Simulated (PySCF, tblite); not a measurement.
# CrF3 (quartet): changes of charge

What do calculations give for the changes of charge of CrF3 (quartet) (`[F][Cr]([F])[F]`)?

Computed with tblite 0.8.0 and PySCF 2.14.0 and routines of our own; the level stands in each step. Atoms count from 0.

## 1. The starting structure

4 atoms, charge 0, multiplicity 4; geometry from: start built from the parent or by distance geometry.

## 2. Relaxing the molecule with GFN2-xTB

The job: settings as JSON, then the geometry in Å.

```
{"job": {"kind": "relax", "xc": "GFN2-xTB", "basis": "xTB"}, "charge": 0, "multiplicity": 4}
Cr     0.016100    -0.006200    -0.004200
F      1.699000    -0.017200    -0.011100
F     -0.814800     1.486100    -0.013400
F     -0.879900    -1.453200    -0.017100
```

Launch:

```
OMP_NUM_THREADS=1 python redox_run.py task.json out
```

This one command runs all jobs of the session in turn.

The program printed:

```text
step      E/eV     max force
  0    -445.03767    0.546
  1    -445.04336    0.263
  2    -445.04580    0.126
  3    -445.04629    0.077
  4    -445.04652    0.038
  5    -445.04658    0.028
  6    -445.04664    0.035
  7    -445.04671    0.044
  8    -445.04677    0.032
  9    -445.04679    0.017
 10    -445.04680    0.012
 11    -445.04681    0.013
 12    -445.04682    0.013
 13    -445.04682    0.007
```

Along the way:

```
step  energy from step 0 (eV)  largest force (eV/Å)
   0                   0.0000                0.5455
   1                  -0.0057                0.2626
   2                  -0.0081                0.1264
   3                  -0.0086                0.0772
   4                  -0.0088                0.0381
   5                  -0.0089                0.0285
   6                  -0.0090                0.0351
   7                  -0.0090                0.0439
   8                  -0.0091                0.0324
   9                  -0.0091                0.0169
  10                  -0.0091                0.0124
  11                  -0.0091                0.0135
  12                  -0.0092                0.0125
  13                  -0.0092                0.0071
```

Close pairs (by a distance rule), those that changed most:

| bond | before (Å) | after (Å) | change (Å) |
| --- | --- | --- | --- |
| Cr0–F1 | 1.683 | 1.711 | +0.028 |
| Cr0–F3 | 1.702 | 1.711 | +0.009 |
| Cr0–F2 | 1.708 | 1.711 | +0.002 |

The next job starts from the end point, and lists it.

## 3. Harmonic vibrations with GFN2-xTB

The job: settings as JSON, then the geometry in Å.

```
{"job": {"kind": "ir", "xc": "GFN2-xTB", "basis": "xTB"}, "charge": 0, "multiplicity": 4}
Cr     0.004994     0.002349    -0.011409
F      1.715700    -0.027706    -0.008670
F     -0.823848     1.498667    -0.010991
F     -0.876378    -1.463765    -0.014638
```

The program printed:

```text
mode    cm-1     km/mol
  1     191.2     14.40
  2     191.3     14.40
  3     238.2     46.64
  4     521.8      0.00
  5     623.8    123.78
  6     624.3    123.83
ZPE 14.300  H(298)-E 29.874  G(298)-E -60.373 kJ/mol  S 302.69 J/(mol K)
```

Which atoms move in the most intense modes:

```
cm⁻¹  km/mol                                atoms
 191    14.4           F2 38 %, F3 38 %, Cr0 17 %
 191    14.4  F1 49 %, F2 17 %, F3 17 %, Cr0 17 %
 238    46.6  Cr0 52 %, F3 16 %, F2 16 %, F1 16 %
 624   123.8           F1 42 %, Cr0 35 %, F3 15 %
 624   123.8           F2 36 %, Cr0 35 %, F3 28 %
```

## 4. Geometry optimisation at BP86-D3(BJ)/ma-def2-SVP

The job: settings as JSON, then the geometry in Å.

```
{"job": {"xc": "BP86", "basis": "ma-def2-SVP", "d3": "d3bj", "grid": 1, "kind": "geom"}, "charge": 0, "multiplicity": 4}
Cr     0.004994     0.002349    -0.011409
F      1.715700    -0.027706    -0.008670
F     -0.823848     1.498667    -0.010991
F     -0.876378    -1.463765    -0.014638
```

The program printed:

```text
step   0  E = -1343.93012970  max force = 0.013362
step   1  E = -1343.93078546  max force = 0.007069
step   2  E = -1343.93104288  max force = 0.000565
step   3  E = -1343.93104310  max force = 0.000044
optimisation converged
```

Run time: 35 s. Hardware: 1 thread of Arm Neoverse V1, shared host.

Relaxation path:

```csv
step,energy from step 0 (eV),largest force component (eV/Å)
0,0.0000,0.6871
1,-0.0178,0.3635
2,-0.0248,0.0291
3,-0.0249,0.0023
```

Close pairs (by a distance rule), those that changed most:

| bond | before (Å) | after (Å) | change (Å) |
| --- | --- | --- | --- |
| Cr0–F2 | 1.711 | 1.734 | +0.024 |
| Cr0–F3 | 1.711 | 1.734 | +0.024 |
| Cr0–F1 | 1.711 | 1.734 | +0.023 |

The end geometry stands in the next job.

```csv
at the end point,value
point group (found at 0.08 Å tolerance),D3h
"rotational constants (GHz, main isotopes)","5.923, 5.872, 2.949"
dipole moment (D),0.01
⟨S²⟩,3.773
```

## 5. Single point (CrF₃ (quartet)): PBE0-D3(BJ)/ma-def2-SVP

Geometry: BP86-D3(BJ)/ma-def2-SVP.

The job: settings as JSON, then the geometry in Å.

```
{"job": {"kind": "sp", "xc": "PBE0", "basis": "ma-def2-SVP", "d3": "d3bj", "grid": 2}, "charge": 0, "multiplicity": 4}
Cr     0.002773     0.002067    -0.011427
F      1.736351    -0.000776    -0.011401
F     -0.856081     1.508800    -0.011237
F     -0.862275    -1.501144    -0.011712
```

The program printed:

```text
coarse grid: 23352 points
cycle   1  E = -1343.1890776865  dE = -3.490e-01  |g| = 4.579e-01  |ddm| = 2.184e+00
cycle   2  E = -1342.8532993212  dE =  3.358e-01  |g| = 1.110e+00  |ddm| = 8.752e-01
cycle   3  E = -1343.2436008603  dE = -3.903e-01  |g| = 1.898e-01  |ddm| = 7.420e-01
cycle   4  E = -1343.2618564474  dE = -1.826e-02  |g| = 3.701e-02  |ddm| = 2.444e-01
cycle   5  E = -1343.2628065980  dE = -9.502e-04  |g| = 5.091e-03  |ddm| = 4.634e-02
cycle   6  E = -1343.2628773466  dE = -7.075e-05  |g| = 2.432e-03  |ddm| = 1.742e-02
cycle   7  E = -1343.2628852771  dE = -7.930e-06  |g| = 2.959e-03  |ddm| = 7.333e-03
final grid: 48072 points
cycle   8  E = -1343.2626314049  dE =  1.063e-05  |g| = 6.338e-03  |ddm| = 5.959e-03
cycle   9  E = -1343.2625773820  dE =  5.402e-05  |g| = 1.381e-02  |ddm| = 1.274e-02
cycle  10  E = -1343.2626457291  dE = -6.835e-05  |g| = 8.152e-04  |ddm| = 8.834e-03
cycle  11  E = -1343.2626459903  dE = -2.612e-07  |g| = 1.373e-04  |ddm| = 6.394e-04
cycle  12  E = -1343.2626460200  dE = -2.971e-08  |g| = 4.308e-05  |ddm| = 4.327e-04
cycle  13  E = -1343.2626460212  dE = -1.222e-09  |g| = 6.948e-06  |ddm| = 6.374e-05
converged SCF energy = -1343.2626460212
```

It took 20 s on 1 thread of Arm Neoverse V1, shared host.

## 6. Single point (CrF₃− (triplet)): PBE0-D3(BJ)/ma-def2-SVP

Geometry: BP86-D3(BJ)/ma-def2-SVP, that of another charge or spin state.

The job: settings as JSON, then the geometry in Å.

```
{"job": {"kind": "sp", "xc": "PBE0", "basis": "ma-def2-SVP", "d3": "d3bj", "grid": 2}, "charge": -1, "multiplicity": 3}
Cr     0.002773     0.002067    -0.011427
F      1.736351    -0.000776    -0.011401
F     -0.856081     1.508800    -0.011237
F     -0.862275    -1.501144    -0.011712
```

The program printed:

```text
coarse grid: 23352 points
cycle   1  E = -1343.1008019588  dE = -2.607e-01  |g| = 6.197e-01  |ddm| = 2.185e+00
cycle   2  E = -1339.4155296162  dE =  3.685e+00  |g| = 1.861e+00  |ddm| = 1.438e+01
cycle   3  E = -1342.8156292473  dE = -3.400e+00  |g| = 1.109e+00  |ddm| = 1.432e+01
cycle   4  E = -1343.1416901694  dE = -3.261e-01  |g| = 5.627e-01  |ddm| = 3.273e-01
cycle   5  E = -1343.2945486392  dE = -1.529e-01  |g| = 5.655e-02  |ddm| = 7.720e-01
cycle   6  E = -1343.2967169209  dE = -2.168e-03  |g| = 4.627e-02  |ddm| = 2.589e-01
cycle   7  E = -1343.2977574077  dE = -1.040e-03  |g| = 2.099e-02  |ddm| = 7.073e-02
cycle   8  E = -1343.2981499028  dE = -3.925e-04  |g| = 1.381e-02  |ddm| = 9.821e-02
cycle   9  E = -1343.2983231799  dE = -1.733e-04  |g| = 9.551e-03  |ddm| = 6.072e-02
cycle  10  E = -1343.2985379895  dE = -2.148e-04  |g| = 2.558e-03  |ddm| = 1.504e-01
cycle  11  E = -1343.2985506976  dE = -1.271e-05  |g| = 2.557e-04  |ddm| = 4.691e-02
cycle  12  E = -1343.2985511166  dE = -4.190e-07  |g| = 3.722e-04  |ddm| = 5.992e-03
final grid: 48072 points
cycle  13  E = -1343.2983053174  dE = -4.719e-08  |g| = 8.378e-04  |ddm| = 2.497e-03
cycle  14  E = -1343.2983024697  dE =  2.848e-06  |g| = 2.726e-03  |ddm| = 6.574e-03
cycle  15  E = -1343.2983061529  dE = -3.683e-06  |g| = 2.860e-04  |ddm| = 3.981e-03
cycle  16  E = -1343.2983062783  dE = -1.254e-07  |g| = 2.638e-04  |ddm| = 5.059e-04
cycle  17  E = -1343.2983050241  dE =  1.254e-06  |g| = 2.243e-04  |ddm| = 6.897e-03
cycle  18  E = -1343.2983047351  dE =  2.890e-07  |g| = 1.784e-04  |ddm| = 3.399e-03
cycle  19  E = -1343.2983046948  dE =  4.026e-08  |g| = 1.380e-04  |ddm| = 2.019e-03
cycle  20  E = -1343.2983047352  dE = -4.033e-08  |g| = 3.912e-05  |ddm| = 2.038e-03
cycle  21  E = -1343.2983047447  dE = -9.570e-09  |g| = 1.293e-05  |ddm| = 1.188e-03
converged SCF energy = -1343.2983047447
```

Wall time 31 s (1 thread of Arm Neoverse V1, shared host).

## 7. Relaxing the molecule with GFN2-xTB

This step treats CrF₃− (triplet).

The job: settings as JSON, then the geometry in Å.

```
{"job": {"kind": "relax", "xc": "GFN2-xTB", "basis": "xTB"}, "charge": -1, "multiplicity": 3}
Cr     0.019000    -0.004100    -0.016700
F      1.725600     0.007900    -0.034400
F     -0.838600     1.501200    -0.008000
F     -0.864800    -1.486500    -0.032300
```

The program printed:

```text
step      E/eV     max force
  0    -451.53157    2.550
  1    -451.73754    1.805
  2    -452.00023    0.420
  3    -452.01867    0.115
  4    -452.01973    0.040
  5    -452.01977    0.032
  6    -452.01982    0.016
  7    -452.01984    0.011
  8    -452.01985    0.011
  9    -452.01986    0.011
 10    -452.01987    0.012
 11    -452.01988    0.009
```

Step by step:

```
step  energy from step 0 (eV)  largest force (eV/Å)
   0                   0.0000                2.5502
   1                  -0.2060                1.8052
   2                  -0.4687                0.4201
   3                  -0.4871                0.1151
   4                  -0.4882                0.0404
   5                  -0.4882                0.0324
   6                  -0.4882                0.0158
   7                  -0.4883                0.0114
   8                  -0.4883                0.0113
   9                  -0.4883                0.0114
  10                  -0.4883                0.0117
  11                  -0.4883                0.0087
```

Distances of close pairs at the start and the end, largest changes first:

```csv
bond,before (Å),after (Å),change (Å)
Cr0–F1,1.707,1.875,+0.168
Cr0–F3,1.726,1.874,+0.148
Cr0–F2,1.732,1.878,+0.146
```

The final coordinates are the input of the step that follows.

## 8. Vibrational analysis with GFN2-xTB

The job: settings as JSON, then the geometry in Å.

```
{"job": {"kind": "ir", "xc": "GFN2-xTB", "basis": "xTB"}, "charge": -1, "multiplicity": 3}
Cr     0.011689    -0.003426    -0.024137
F      1.886588     0.007319    -0.032835
F     -0.914695     1.630541    -0.004107
F     -0.942346    -1.615942    -0.030406
```

The program printed:

```text
mode    cm-1     km/mol
  1      75.5     49.70
  2      75.6     50.79
  3     197.0     60.89
  4     394.2      5.56
  5     400.3    143.62
  6     402.1    148.78
ZPE 9.240  H(298)-E 27.194  G(298)-E -68.118 kJ/mol  S 319.68 J/(mol K)
```

Which atoms move in the most intense modes:

| cm⁻¹ | km/mol | atoms |
| --- | --- | --- |
| 76 | 49.7 | F2 46 %, Cr0 25 %, F1 24 % |
| 76 | 50.8 | F3 44 %, F1 26 %, Cr0 26 % |
| 197 | 60.9 | Cr0 52 %, F3 16 %, F1 16 %, F2 16 % |
| 394 | 5.6 | F3 45 %, F1 35 %, F2 19 % |
| 400 | 143.6 | F2 58 %, Cr0 26 %, F1 14 % |
| 402 | 148.8 | F3 35 %, F1 32 %, Cr0 27 % |

## 9. Geometry optimisation at BP86-D3(BJ)/ma-def2-SVP

This step treats CrF3− (triplet).

The job: settings as JSON, then the geometry in Å.

```
{"job": {"xc": "BP86", "basis": "ma-def2-SVP", "d3": "d3bj", "grid": 1, "kind": "geom"}, "charge": -1, "multiplicity": 3}
Cr     0.011689    -0.003426    -0.024137
F      1.886588     0.007319    -0.032835
F     -0.914695     1.630541    -0.004107
F     -0.942346    -1.615942    -0.030406
```

The program printed:

```text
step   0  E = -1343.97525034  max force = 0.012310
step   1  E = -1343.97810735  max force = 0.007661
step   2  E = -1343.97846473  max force = 0.002911
step   3  E = -1343.97856655  max force = 0.000807
step   4  E = -1343.97860085  max force = 0.001010
step   5  E = -1343.97860327  max force = 0.001546
step   6  E = -1343.97869497  max force = 0.000634
step   7  E = -1343.97872912  max force = 0.000598
step   8  E = -1343.97875601  max force = 0.000607
step   9  E = -1343.97875564  max force = 0.000765
step  10  E = -1343.97877087  max force = 0.000493
step  11  E = -1343.97878448  max force = 0.000412
step  12  E = -1343.97878340  max force = 0.000439
optimisation converged
```

Wall time 2.1 min (1 thread of Arm Neoverse V1, shared host).

Relaxation path:

```
step  energy from step 0 (eV)  largest force component (eV/Å)
   0                   0.0000                          0.6330
   1                  -0.0777                          0.3939
   2                  -0.0875                          0.1497
   3                  -0.0902                          0.0415
   4                  -0.0912                          0.0519
   5                  -0.0912                          0.0795
   6                  -0.0937                          0.0326
   7                  -0.0947                          0.0308
   8                  -0.0954                          0.0312
   9                  -0.0954                          0.0393
  10                  -0.0958                          0.0254
  11                  -0.0962                          0.0212
  12                  -0.0961                          0.0226
```

Close pairs (by a distance rule), those that changed most:

| bond | before (Å) | after (Å) | change (Å) |
| --- | --- | --- | --- |
| Cr0–F2 | 1.878 | 1.825 | -0.054 |
| Cr0–F1 | 1.875 | 1.823 | -0.052 |
| Cr0–F3 | 1.874 | 1.828 | -0.045 |

The next job starts from the end point, and lists it.

```csv
at the end point,value
"rotational constants (GHz, main isotopes)","6.099, 4.737, 2.682"
⟨S²⟩,2.637
```

## 10. Single point (CrF3 (quartet)): PBE0-D3(BJ)/ma-def2-SVP

Geometry: BP86-D3(BJ)/ma-def2-SVP, that of another charge or spin state.

The job: settings as JSON, then the geometry in Å.

```
{"job": {"kind": "sp", "xc": "PBE0", "basis": "ma-def2-SVP", "d3": "d3bj", "grid": 2}, "charge": 0, "multiplicity": 4}
Cr    -0.025932    -0.063806    -0.129760
F      1.762842     0.261176     0.008129
F     -0.891354     1.534422     0.032005
F     -0.804316    -1.713290    -0.001865
```

The program printed:

```text
coarse grid: 23352 points
cycle   1  E = -1343.1449602766  dE = -4.749e-01  |g| = 5.238e-01  |ddm| = 2.199e+00
cycle   2  E = -1341.8304731458  dE =  1.314e+00  |g| = 2.065e+00  |ddm| = 1.481e+00
cycle   3  E = -1343.2303695048  dE = -1.400e+00  |g| = 1.811e-01  |ddm| = 1.232e+00
cycle   4  E = -1343.2423203792  dE = -1.195e-02  |g| = 8.896e-02  |ddm| = 2.492e-01
cycle   5  E = -1343.2460407155  dE = -3.720e-03  |g| = 3.597e-02  |ddm| = 9.336e-02
cycle   6  E = -1343.2465935996  dE = -5.529e-04  |g| = 8.302e-03  |ddm| = 2.858e-02
cycle   7  E = -1343.2467859755  dE = -1.924e-04  |g| = 4.262e-03  |ddm| = 3.133e-02
cycle   8  E = -1343.2468671414  dE = -8.117e-05  |g| = 1.923e-03  |ddm| = 2.830e-02
cycle   9  E = -1343.2468884395  dE = -2.130e-05  |g| = 1.307e-03  |ddm| = 1.199e-02
cycle  10  E = -1343.2469070921  dE = -1.865e-05  |g| = 9.855e-04  |ddm| = 1.348e-02
cycle  11  E = -1343.2469256537  dE = -1.856e-05  |g| = 1.138e-03  |ddm| = 2.210e-02
cycle  12  E = -1343.2469301499  dE = -4.496e-06  |g| = 3.035e-04  |ddm| = 1.188e-02
final grid: 48072 points
cycle  13  E = -1343.2468613647  dE = -4.159e-07  |g| = 3.577e-04  |ddm| = 1.474e-03
cycle  14  E = -1343.2468614686  dE = -1.039e-07  |g| = 7.126e-04  |ddm| = 1.331e-03
cycle  15  E = -1343.2468616991  dE = -2.305e-07  |g| = 1.828e-04  |ddm| = 5.888e-04
cycle  16  E = -1343.2468618313  dE = -1.321e-07  |g| = 1.975e-04  |ddm| = 7.822e-04
cycle  17  E = -1343.2468620681  dE = -2.368e-07  |g| = 1.306e-04  |ddm| = 1.608e-03
cycle  18  E = -1343.2468622942  dE = -2.261e-07  |g| = 4.638e-05  |ddm| = 2.837e-03
cycle  19  E = -1343.2468623179  dE = -2.364e-08  |g| = 3.059e-05  |ddm| = 7.519e-04
cycle  20  E = -1343.2468623263  dE = -8.410e-09  |g| = 2.707e-05  |ddm| = 3.075e-04
converged SCF energy = -1343.2468623263
```

Wall time 25 s (1 thread of Arm Neoverse V1, shared host).

## 11. Single point (CrF₃− (triplet)): PBE0-D3(BJ)/ma-def2-SVP

Geometry: BP86-D3(BJ)/ma-def2-SVP.

The job: settings as JSON, then the geometry in Å.

```
{"job": {"kind": "sp", "xc": "PBE0", "basis": "ma-def2-SVP", "d3": "d3bj", "grid": 2}, "charge": -1, "multiplicity": 3}
Cr    -0.025932    -0.063806    -0.129760
F      1.762842     0.261176     0.008129
F     -0.891354     1.534422     0.032005
F     -0.804316    -1.713290    -0.001865
```

The program printed:

```text
final grid: 48072 points
cycle   1  E = -1343.3181105109  dE = -8.512e-07  |g| = 3.781e-04  |ddm| = 2.082e-03
cycle   2  E = -1343.3181112273  dE = -7.165e-07  |g| = 4.635e-04  |ddm| = 1.963e-03
cycle   3  E = -1343.3181115305  dE = -3.031e-07  |g| = 3.202e-04  |ddm| = 7.376e-04
cycle   4  E = -1343.3181125733  dE = -1.043e-06  |g| = 3.192e-04  |ddm| = 2.790e-03
cycle   5  E = -1343.3181153554  dE = -2.782e-06  |g| = 2.947e-04  |ddm| = 7.878e-03
cycle   6  E = -1343.3181263955  dE = -1.104e-05  |g| = 1.907e-04  |ddm| = 4.482e-02
cycle   7  E = -1343.3181277728  dE = -1.377e-06  |g| = 1.531e-04  |ddm| = 9.865e-03
cycle   8  E = -1343.3181290022  dE = -1.229e-06  |g| = 1.430e-04  |ddm| = 1.209e-02
cycle   9  E = -1343.3181294034  dE = -4.012e-07  |g| = 1.034e-04  |ddm| = 5.986e-03
cycle  10  E = -1343.3181296013  dE = -1.979e-07  |g| = 9.751e-05  |ddm| = 2.221e-03
cycle  11  E = -1343.3181297951  dE = -1.937e-07  |g| = 9.382e-05  |ddm| = 1.849e-03
...
cycle  39  E = -1343.3181394766  dE = -2.063e-07  |g| = 3.499e-05  |ddm| = 5.428e-03
cycle  40  E = -1343.3181396022  dE = -1.256e-07  |g| = 3.309e-05  |ddm| = 3.552e-03
cycle  41  E = -1343.3181398654  dE = -2.632e-07  |g| = 2.757e-05  |ddm| = 8.252e-03
cycle  42  E = -1343.3181401267  dE = -2.613e-07  |g| = 3.607e-05  |ddm| = 1.014e-02
cycle  43  E = -1343.3181401826  dE = -5.586e-08  |g| = 2.143e-05  |ddm| = 2.529e-03
cycle  44  E = -1343.3181402958  dE = -1.132e-07  |g| = 2.145e-05  |ddm| = 6.563e-03
cycle  45  E = -1343.3181403899  dE = -9.406e-08  |g| = 2.215e-05  |ddm| = 8.880e-03
cycle  46  E = -1343.3181403785  dE =  1.137e-08  |g| = 1.064e-05  |ddm| = 1.506e-03
cycle  47  E = -1343.3181403959  dE = -1.741e-08  |g| = 1.023e-05  |ddm| = 2.415e-03
cycle  48  E = -1343.3181404012  dE = -5.265e-09  |g| = 8.477e-06  |ddm| = 9.599e-04
converged SCF energy = -1343.3181404012
```

Wall time 61 s (1 thread of Arm Neoverse V1, shared host).

## 12. Single point (CrF₃ (quartet)): PBE0-D3(BJ)/ma-def2-SVP in tetrahydrofuran

Geometry: BP86-D3(BJ)/ma-def2-SVP.

The job: settings as JSON, then the geometry in Å.

```
{"job": {"kind": "sp", "xc": "PBE0", "basis": "ma-def2-SVP", "d3": "d3bj", "grid": 2, "solvent": "tetrahydrofuran"}, "charge": 0, "multiplicity": 4}
Cr     0.002773     0.002067    -0.011427
F      1.736351    -0.000776    -0.011401
F     -0.856081     1.508800    -0.011237
F     -0.862275    -1.501144    -0.011712
```

The program printed:

```text
final grid: 48072 points
cycle   1  E = -1343.2694621069  dE =  2.452e-05  |g| = 3.347e-02  |ddm| = 1.444e-01
cycle   2  E = -1343.2667210874  dE =  2.741e-03  |g| = 8.972e-02  |ddm| = 8.983e-02
cycle   3  E = -1343.2699253449  dE = -3.204e-03  |g| = 1.580e-03  |ddm| = 6.280e-02
cycle   4  E = -1343.2699262388  dE = -8.939e-07  |g| = 5.473e-04  |ddm| = 2.682e-03
cycle   5  E = -1343.2699264336  dE = -1.948e-07  |g| = 1.819e-04  |ddm| = 1.353e-03
cycle   6  E = -1343.2699264558  dE = -2.223e-08  |g| = 5.991e-05  |ddm| = 5.502e-04
cycle   7  E = -1343.2699264571  dE = -1.238e-09  |g| = 3.061e-05  |ddm| = 5.554e-05
converged SCF energy = -1343.2699264571
```

Run time: 2.2 s. Hardware: 1 thread of Arm Neoverse V1, shared host.

## 13. Single point (CrF3− (triplet)): PBE0-D3(BJ)/ma-def2-SVP in tetrahydrofuran

Geometry: BP86-D3(BJ)/ma-def2-SVP.

The job: settings as JSON, then the geometry in Å.

```
{"job": {"kind": "sp", "xc": "PBE0", "basis": "ma-def2-SVP", "d3": "d3bj", "grid": 2, "solvent": "tetrahydrofuran"}, "charge": -1, "multiplicity": 3}
Cr    -0.025932    -0.063806    -0.129760
F      1.762842     0.261176     0.008129
F     -0.891354     1.534422     0.032005
F     -0.804316    -1.713290    -0.001865
```

The program printed:

```text
final grid: 48072 points
cycle   1  E = -1343.3998245461  dE = -5.961e-04  |g| = 1.494e-02  |ddm| = 1.664e-01
cycle   2  E = -1343.3997974237  dE =  2.712e-05  |g| = 2.188e-02  |ddm| = 3.634e-02
cycle   3  E = -1343.3999581073  dE = -1.607e-04  |g| = 3.643e-03  |ddm| = 1.601e-02
cycle   4  E = -1343.3999748688  dE = -1.676e-05  |g| = 2.693e-03  |ddm| = 1.299e-02
cycle   5  E = -1343.3999902579  dE = -1.539e-05  |g| = 1.255e-03  |ddm| = 1.105e-02
cycle   6  E = -1343.4000014868  dE = -1.123e-05  |g| = 1.131e-03  |ddm| = 9.435e-03
cycle   7  E = -1343.4000092493  dE = -7.763e-06  |g| = 1.071e-03  |ddm| = 6.283e-03
cycle   8  E = -1343.4000267773  dE = -1.753e-05  |g| = 9.518e-04  |ddm| = 1.508e-02
cycle   9  E = -1343.4000698683  dE = -4.309e-05  |g| = 8.048e-04  |ddm| = 4.352e-02
cycle  10  E = -1343.4001117313  dE = -4.186e-05  |g| = 7.206e-04  |ddm| = 5.632e-02
cycle  11  E = -1343.4001177232  dE = -5.992e-06  |g| = 6.255e-04  |ddm| = 9.604e-03
...
cycle  44  E = -1343.4001890526  dE = -4.655e-08  |g| = 2.438e-05  |ddm| = 1.808e-03
cycle  45  E = -1343.4001891746  dE = -1.220e-07  |g| = 2.225e-05  |ddm| = 5.629e-03
cycle  46  E = -1343.4001892108  dE = -3.613e-08  |g| = 2.020e-05  |ddm| = 1.734e-03
cycle  47  E = -1343.4001892738  dE = -6.306e-08  |g| = 1.972e-05  |ddm| = 3.446e-03
cycle  48  E = -1343.4001892884  dE = -1.456e-08  |g| = 1.900e-05  |ddm| = 7.626e-04
cycle  49  E = -1343.4001893338  dE = -4.539e-08  |g| = 1.776e-05  |ddm| = 2.650e-03
cycle  50  E = -1343.4001893720  dE = -3.821e-08  |g| = 1.676e-05  |ddm| = 2.380e-03
cycle  51  E = -1343.4001894082  dE = -3.627e-08  |g| = 1.489e-05  |ddm| = 2.453e-03
cycle  52  E = -1343.4001894376  dE = -2.934e-08  |g| = 1.465e-05  |ddm| = 2.164e-03
cycle  53  E = -1343.4001894456  dE = -8.009e-09  |g| = 1.368e-05  |ddm| = 6.293e-04
converged SCF energy = -1343.4001894456
```

It took 13 s on 1 thread of Arm Neoverse V1, shared host.

(Part 1 of 2 ends here.)
